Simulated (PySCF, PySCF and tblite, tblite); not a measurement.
# C₁₂H₉F₃: telling isomers apart by computed NMR, part 4 of 4

PySCF and tblite. Atoms count from 0. The steps go on from the part before.

## 17. Shieldings, isomer D, conformer 1: B97-2/6-31G*

Job settings and geometry (Å):

```
{"job": {"xc": "B97-2", "basis": "6-31G*", "scf": {"conv": 1e-06}, "kind": "nmr", "pop": false}, "charge": 0, "multiplicity": 1}
C      3.168857    -1.166484    -0.799330
C      2.006932    -0.316654    -0.392630
C      2.224242     1.037232    -0.066387
C      1.188566     1.840866     0.309634
C     -0.128964     1.340195     0.378771
C     -1.208979     2.159472     0.762028
C     -2.480698     1.662700     0.823238
C     -2.726137     0.321865     0.502771
C     -1.695051    -0.502149     0.126138
C     -1.989772    -1.935856    -0.209985
F     -1.637328    -2.265616    -1.469155
F     -3.291732    -2.242355    -0.106742
F     -1.345346    -2.806725     0.593351
C     -0.360197    -0.023592     0.051056
C      0.735248    -0.825893    -0.329880
H      3.650740    -0.747833    -1.682244
H      3.909873    -1.198130    -0.001314
H      2.852078    -2.181602    -1.022342
H      3.229105     1.431047    -0.118251
H      1.359870     2.877606     0.560869
H     -1.011116     3.192992     1.006957
H     -3.305906     2.292691     1.116897
H     -3.733928    -0.060733     0.553711
H      0.577908    -1.863282    -0.579607
```

What it wrote:

```text
final grid: 217656 points
cycle   1  E = -761.8055371497  dE =  2.845e+00  |g| = 9.974e-01  |ddm| = 5.397e+00
cycle   2  E = -761.6185258711  dE =  1.870e-01  |g| = 1.478e+00  |ddm| = 1.815e+00
cycle   3  E = -761.9890851039  dE = -3.706e-01  |g| = 1.530e-01  |ddm| = 1.159e+00
cycle   4  E = -761.9939702668  dE = -4.885e-03  |g| = 7.558e-02  |ddm| = 2.578e-01
cycle   5  E = -761.9954159128  dE = -1.446e-03  |g| = 2.658e-02  |ddm| = 1.080e-01
cycle   6  E = -761.9956054687  dE = -1.896e-04  |g| = 4.981e-03  |ddm| = 3.224e-02
cycle   7  E = -761.9956111281  dE = -5.659e-06  |g| = 1.846e-03  |ddm| = 7.015e-03
cycle   8  E = -761.9956119985  dE = -8.704e-07  |g| = 4.402e-04  |ddm| = 2.463e-03
converged SCF energy = -761.9956119985

GIAO shielding tensors (ppm)
atom      isotropic    diamagn.    paramagn.     s11        s22        s33       span
  0 C      171.541     251.878     -80.337    151.490    168.353    194.781     43.290
  1 C       65.735     253.567    -187.832    -21.723     35.335    183.592    205.316
  2 C       75.048     260.493    -185.445    -14.877     64.261    175.759    190.636
  3 C       73.926     262.855    -188.930    -13.400     66.290    168.887    182.287
  4 C       72.837     255.107    -182.270      7.257      8.907    202.346    195.089
  5 C       70.770     262.458    -191.688    -17.863     59.892    170.279    188.142
  6 C       79.429     258.224    -178.794    -11.450     65.057    184.681    196.131
  7 C       76.932     259.771    -182.838    -13.021     58.300    185.519    198.541
  8 C       75.473     261.207    -185.734     -0.417     64.348    162.487    162.904
  9 C       69.281     245.726    -176.445     64.186     66.246     77.410     13.223
 10 F      262.110     478.827    -216.717    187.248    260.360    338.722    151.474
 11 F      284.969     468.043    -183.074    212.492    281.498    360.916    148.423
 12 F      261.671     478.641    -216.970    186.494    259.716    338.803    152.309
 13 C       73.923     257.267    -183.344      6.314     16.203    199.253    192.940
 14 C       77.108     268.572    -191.464     -6.541     70.133    167.732    174.273
 15 H       29.725      29.515       0.209     24.926     28.729     35.518     10.592
 16 H       29.720      29.508       0.212     24.926     28.717     35.517     10.591
 17 H       30.227      30.468      -0.242     24.491     31.164     35.025     10.534
 18 H       24.939      30.158      -5.219     20.061     25.186     29.570      9.509
 19 H       24.667      30.808      -6.141     19.396     25.641     28.964      9.568
 20 H       24.589      30.304      -5.715     19.542     25.351     28.874      9.332
 21 H       24.994      27.288      -2.294     20.231     26.703     28.048      7.817
 22 H       24.627      29.032      -4.405     18.936     24.529     30.417     11.481
 23 H       24.239      36.278     -12.038     17.173     22.575     32.970     15.797
```

Run time: 57 s. Hardware: 1 thread of Arm Neoverse V1, shared host; peak memory 1.2 GiB.

Key values: HOMO -6.16 eV, LUMO -1.29 eV; dipole 2.71 D.

## 18. Single-point energy, isomer D, conformer 1: OPBE/6-31G*

Changed since step 17:

```diff
@@ -1,2 +1,2 @@
-{"job": {"xc": "B97-2", "basis": "6-31G*", "scf": {"conv": 1e-06}, "kind": "nmr", "pop": false}, "charge": 0, "multiplicity": 1}
+{"job": {"xc": "OPBE", "basis": "6-31G*", "kind": "sp"}, "charge": 0, "multiplicity": 1}
 C      3.168857    -1.166484    -0.799330
```

What it wrote:

```text
coarse grid: 21872 points
cycle   1  E = -761.8139806816  dE =  2.393e+00  |g| = 1.039e+00  |ddm| = 5.459e+00
cycle   2  E = -761.4203099257  dE =  3.937e-01  |g| = 1.829e+00  |ddm| = 2.313e+00
cycle   3  E = -762.0086338325  dE = -5.883e-01  |g| = 2.742e-01  |ddm| = 1.603e+00
cycle   4  E = -762.0244370181  dE = -1.580e-02  |g| = 1.379e-01  |ddm| = 4.555e-01
cycle   5  E = -762.0295403075  dE = -5.103e-03  |g| = 4.913e-02  |ddm| = 2.017e-01
cycle   6  E = -762.0301560125  dE = -6.157e-04  |g| = 1.481e-02  |ddm| = 6.367e-02
cycle   7  E = -762.0302062697  dE = -5.026e-05  |g| = 5.733e-03  |ddm| = 2.102e-02
cycle   8  E = -762.0302148748  dE = -8.605e-06  |g| = 1.779e-03  |ddm| = 8.063e-03
final grid: 217656 points
cycle   9  E = -761.8892090440  dE = -2.403e-04  |g| = 1.525e-02  |ddm| = 1.282e-01
cycle  10  E = -761.8891521702  dE =  5.687e-05  |g| = 2.083e-02  |ddm| = 4.201e-02
cycle  11  E = -761.8892460834  dE = -9.391e-05  |g| = 7.493e-03  |ddm| = 2.984e-02
cycle  12  E = -761.8892637185  dE = -1.764e-05  |g| = 9.849e-04  |ddm| = 9.674e-03
cycle  13  E = -761.8892639441  dE = -2.256e-07  |g| = 3.428e-04  |ddm| = 1.282e-03
cycle  14  E = -761.8892639679  dE = -2.386e-08  |g| = 1.058e-04  |ddm| = 3.967e-04
cycle  15  E = -761.8892639699  dE = -2.023e-09  |g| = 5.327e-05  |ddm| = 1.582e-04
cycle  16  E = -761.8892639706  dE = -6.999e-10  |g| = 2.174e-05  |ddm| = 7.987e-05
converged SCF energy = -761.8892639706
```

Wall time 71 s (1 thread of Arm Neoverse V1, shared host); peak memory 0.64 GiB.

This run: HOMO -5.50 eV, LUMO -2.03 eV; dipole 2.46 D.

## 19. Boltzmann average, isomer D: properties at B97-2/6-31G*

Job settings and geometry (Å):

```
{"job": {"study": "conf", "smiles": "Cc1ccc2cccc(C(F)(F)F)c2c1", "search": {"seed": 5379, "n_embed": 45, "ff_keep": 10, "window": 2.5, "nmax": 2, "temps": [250, 298.15, 350], "t_ref": 298.15, "order": 0.0005}, "level": {"nmr": {"xc": "B97-2", "basis": "6-31G*", "scf": {"conv": 1e-06}}, "sp": {"xc": "OPBE", "basis": "6-31G*"}, "change": "B97-2/6-31G*; energies OPBE/6-31G*; conv 1e-06"}, "kind": "conf"}, "charge": 0, "multiplicity": 1}
C      3.168857    -1.166484    -0.799330
C      2.006932    -0.316654    -0.392630
C      2.224242     1.037232    -0.066387
C      1.188566     1.840866     0.309634
C     -0.128964     1.340195     0.378771
C     -1.208979     2.159472     0.762028
C     -2.480698     1.662700     0.823238
C     -2.726137     0.321865     0.502771
C     -1.695051    -0.502149     0.126138
C     -1.989772    -1.935856    -0.209985
F     -1.637328    -2.265616    -1.469155
F     -3.291732    -2.242355    -0.106742
F     -1.345346    -2.806725     0.593351
C     -0.360197    -0.023592     0.051056
C      0.735248    -0.825893    -0.329880
H      3.650740    -0.747833    -1.682244
H      3.909873    -1.198130    -0.001314
H      2.852078    -2.181602    -1.022342
H      3.229105     1.431047    -0.118251
H      1.359870     2.877606     0.560869
H     -1.011116     3.192992     1.006957
H     -3.305906     2.292691     1.116897
H     -3.733928    -0.060733     0.553711
H      0.577908    -1.863282    -0.579607
```

What it wrote:

```text
conformer  sym    E(xTB)   E(DFT)   G(298.15 K)  weight  dipole/D
    1     Cs      0.000    0.000    0.000   1.0000    2.462

mean shielding (ppm) by class
class atoms           250 K   298.15 K      350 K
  0 C  0            171.541    171.541    171.541
  1 C  1             65.735     65.735     65.735
  2 C  2             75.048     75.048     75.048
  3 C  3             73.926     73.926     73.926
  4 C  4             72.837     72.837     72.837
  5 C  5              70.77      70.77      70.77
  6 C  6             79.429     79.429     79.429
  7 C  7             76.933     76.933     76.933
  8 C  8             75.473     75.473     75.473
  9 C  9             69.281     69.281     69.281
 10 F  10,11,12     269.583    269.583    269.583
 11 C  13            73.923     73.923     73.923
 12 C  14            77.108     77.108     77.108
 13 H  15,16,17       29.89      29.89      29.89
 14 H  18            24.939     24.939     24.939
 15 H  19            24.667     24.667     24.667
 16 H  20            24.589     24.589     24.589
 17 H  21            24.994     24.994     24.994
 18 H  22            24.627     24.627     24.627
 19 H  23            24.239     24.239     24.239
```

Wall time 2.1 min (1 thread of Arm Neoverse V1, shared host). This counts the runs that the step sums up.

Against the first level, at 298 K (shifts, ppm; largest changes first):

```tsv
atoms	PBE0/6-31G*	B97-2/6-31G*	change
C5	127.3	124.7	-2.6
C3	124.1	121.5	-2.5
C2	122.9	120.4	-2.5
C1	132.2	129.7	-2.5
C7	120.9	118.5	-2.4
C6	118.4	116.0	-2.4
C14	120.6	118.4	-2.3
C4	124.9	122.6	-2.2
C8	122.2	120.0	-2.2
C13	123.7	121.5	-2.2
```

Weights: from PBE0/6-31G* energies 1: 100 %; from OPBE/6-31G* energies 1: 100 % (with a dispersion term where the level has one and the same thermal terms, so they don't follow from the SCF energies alone). Times: 64 s and 2.1 min.

## 20. The test of assignment

Job settings and geometry (Å):

```
{"job": {"study": "set", "relation": "regioisomers", "members": [{"smiles": "[CH3:1][c:2]1[cH:3][cH:4][cH:5][c:6]2[cH:7][cH:8][c:9]([C:10]([F:11])([F:12])[F:13])[cH:14][c:15]12"}, {"smiles": "[CH3:1][c:2]1[cH:3][cH:4][cH:5][c:6]2[cH:7][c:8]([C:9]([F:10])([F:11])[F:12])[cH:13][cH:14][c:15]12"}, {"smiles": "[CH3:1][c:2]1[cH:3][cH:4][cH:5][c:6]2[c:7]([C:8]([F:9])([F:10])[F:11])[cH:12][cH:13][cH:14][c:15]12"}, {"smiles": "[CH3:1][c:2]1[cH:3][cH:4][c:5]2[cH:6][cH:7][cH:8][c:9]([C:10]([F:11])([F:12])[F:13])[c:14]2[cH:15]1"}, {"smiles": "[CH3:1][c:2]1[cH:3][cH:4][c:5]2[cH:6][cH:7][cH:8][cH:9][c:10]2[c:11]1[C:12]([F:13])([F:14])[F:15]"}], "charge": 0, "search": {"seed": 5379, "n_embed": 45, "ff_keep": 10, "window": 2.5, "nmax": 2, "temps": [250, 298.15, 350], "t_ref": 298.15, "order": 0.0005}, "level": {"nmr": {"xc": "PBE0", "basis": "6-31G*"}}, "dp4": {"C": [2.0, 10], "H": [0.12, 10]}, "second_levels": [{"nmr": {"xc": "B97-2", "basis": "6-31G*", "scf": {"conv": 1e-06}}, "wide": true, "sp": {"xc": "OPBE", "basis": "6-31G*"}, "change": "B97-2/6-31G*; energies OPBE/6-31G*; conv 1e-06"}], "kind": "set"}, "charge": 0, "multiplicity": 1}
C      1.791983     1.811192     1.175815
C      1.645753     0.465619     0.534564
C      2.735334    -0.353798     0.383123
C      2.628104    -1.618741    -0.211997
C      1.419512    -2.071109    -0.658141
C      0.267741    -1.268515    -0.525932
C     -0.991725    -1.716184    -0.978186
C     -2.106600    -0.938780    -0.852642
C     -1.993237     0.333722    -0.265269
C     -3.221928     1.178858    -0.099430
F     -4.160301     0.934164    -1.026816
F     -3.818950     0.977816     1.095254
F     -2.962032     2.496198    -0.161416
C     -0.787675     0.800059     0.192448
C      0.377591     0.015834     0.074824
H      1.173455     1.880736     2.069680
H      2.826534     1.984281     1.460730
H      1.487522     2.600651     0.490010
H      3.703596    -0.021716     0.729157
H      3.512170    -2.230641    -0.312173
H      1.326157    -3.044374    -1.116675
H     -1.060659    -2.694713    -1.429909
H     -3.069206    -1.280190    -1.200283
H     -0.734874     1.779395     0.640820
```

What it wrote:

```text
isomer  G rel   conformers  SMILES
A     0.015      1   Cc1cccc2ccc(C(F)(F)F)cc12
B     0.000      1   Cc1cccc2cc(C(F)(F)F)ccc12
C     1.893      1   Cc1cccc2c(C(F)(F)F)cccc12
D     0.630      1   Cc1ccc2cccc(C(F)(F)F)c2c1
E     5.710      1   Cc1ccc2ccccc2c1C(F)(F)F

signals of isomer D at the second level: probabilities [0.0031, 0.00077, 4e-05, 0.99596, 0.00013]
```

The 5 candidates (regioisomers), with energies and dipoles from their ensembles above, at 298 K; shieldings at PBE0/6-31G*:

```tsv
isomer	SMILES	conformers	ΔE	ΔG	μ rms (D)
A	Cc1cccc2ccc(C(F)(F)F)cc12	1	0.11	0.01	2.96
B	Cc1cccc2cc(C(F)(F)F)ccc12	1	0.00	0.00	3.26
C	Cc1cccc2c(C(F)(F)F)cccc12	1	1.13	1.89	3.03
D	Cc1ccc2cccc(C(F)(F)F)c2c1	1	0.41	0.63	2.71
E	Cc1ccc2ccccc2c1C(F)(F)F	1	4.74	5.71	2.40
```

Energies in kcal/mol.

The signals of isomer D, computed at a second level (B97-2/6-31G*), stand in for a spectrum. The test takes 12 C values, 9 H values (hydrogens on carbon alone). Each candidate's shieldings are matched to them as sorted lists by a straight-line fit, or by a shift alone where signals are few or close (slope 1; a small slope inflates the errors), and the errors are weighed by Student-t tails (C: width 2.0 ppm, H: width 0.12 ppm).

```tsv
candidate	C slope	C mean error	C largest	H slope	H mean error	H largest	P(C)	P(H)	P(all)
A	1.04	0.7	1.9	0.99	0.04	0.15	3.7	5.7	0.3
B	1.04	0.9	2.8	1.00	0.04	0.17	1.4	3.8	0.1
C	1.03	0.8	2.2	1.01	0.08	0.26	3.1	0.1	0.0
D	1.02	0.2	1.2	1.01	0.01	0.01	75.4	90.4	99.6
E	1.02	0.5	1.8	0.99	0.09	0.33	16.4	0.1	0.0
```

Errors in ppm, probabilities in per cent.

## 21. What came out

This closing draws on all 4 parts.

| quantity | value |
| --- | --- |
| conformers, isomer A | 1; the first in weight is no. 1 (C1), 100 % at 298 K |
| root-mean-square dipole, isomer A | 2.96 D |
| averaged $^{13}$C shifts, isomer A (PBE0/6-31G*) | 130.3, 127.6, 127.3, 124.8, 124.8, 124.3, 123.2, 122.4, 122.4, 119.4, 117.7, 21.5 ppm |
| averaged $^{1}$H shifts, isomer A (PBE0/6-31G*) | 8.52, 8.01, 7.93, 7.86, 7.70, 7.62, 2.79 ppm |
| averaged $^{19}$F shifts, isomer A (PBE0/6-31G*) | -77.8 ppm |
| conformers, isomer B | 1; the first in weight is no. 1 (Cs), 100 % at 298 K |
| root-mean-square dipole, isomer B | 3.26 D |
| averaged $^{13}$C shifts, isomer B (PBE0/6-31G*) | 129.2, 127.0, 126.3, 125.6, 124.3, 124.0, 123.4, 122.7, 121.7, 120.4, 118.7, 21.6 ppm |
| averaged $^{1}$H shifts, isomer B (PBE0/6-31G*) | 8.26, 8.21, 7.98, 7.92, 7.68, 7.65, 2.75 ppm |
| averaged $^{19}$F shifts, isomer B (PBE0/6-31G*) | -78.7 ppm |
| conformers, isomer C | 1; the first in weight is no. 1 (Cs), 100 % at 298 K |
| root-mean-square dipole, isomer C | 3.03 D |
| averaged $^{13}$C shifts, isomer C (PBE0/6-31G*) | 129.4, 127.2, 125.6, 123.7, 123.6, 123.5, 123.0, 122.5, 120.5, 119.9, 119.0, 22.0 ppm |
| averaged $^{1}$H shifts, isomer C (PBE0/6-31G*) | 8.51, 8.35, 8.03, 7.75, 7.74, 7.62, 2.75 ppm |
| averaged $^{19}$F shifts, isomer C (PBE0/6-31G*) | -75.2 ppm |
| conformers, isomer D | 1; the first in weight is no. 1 (Cs), 100 % at 298 K |
| root-mean-square dipole, isomer D | 2.71 D |
| averaged $^{13}$C shifts, isomer D (PBE0/6-31G*) | 132.2, 127.3, 127.2, 124.9, 124.1, 123.7, 122.9, 122.2, 120.9, 120.6, 118.4, 23.9 ppm |
| averaged $^{1}$H shifts, isomer D (PBE0/6-31G*) | 8.36, 8.02, 7.97, 7.93, 7.68, 7.61, 2.64 ppm |
| averaged $^{19}$F shifts, isomer D (PBE0/6-31G*) | -75.8 ppm |
| conformers, isomer E | 1; the first in weight is no. 1 (Cs), 100 % at 298 K |
| root-mean-square dipole, isomer E | 2.40 D |
| averaged $^{13}$C shifts, isomer E (PBE0/6-31G*) | 130.8, 128.9, 127.6, 125.3, 124.7, 124.7, 123.7, 122.5, 121.3, 120.3, 119.9, 24.3 ppm |
| averaged $^{1}$H shifts, isomer E (PBE0/6-31G*) | 8.66, 7.93, 7.89, 7.81, 7.68, 7.43, 2.77 ppm |
| averaged $^{19}$F shifts, isomer E (PBE0/6-31G*) | -65.1 ppm |
| lowest in free energy | A, B, within 0.5 kcal/mol of one another |
| signals of D (B97-2/6-31G*) | best fit D, 100 % |

What this shows: The search found one conformer for isomer A in the window, so the averages are its own values. The search found one conformer for isomer B in the window, so the averages are its own values. The search found one conformer for isomer C in the window, so the averages are its own values. The search found one conformer for isomer D in the window, so the averages are its own values. The search found one conformer for isomer E in the window, so the averages are its own values. Going from PBE0/6-31G* to B97-2/6-31G* moves C5 of isomer D most, by 2.6 ppm. The test names the right isomer, D, with 100 %. The stand-in spectrum is computed, so it shares geometries and errors with the candidates; a measured one would test harder.
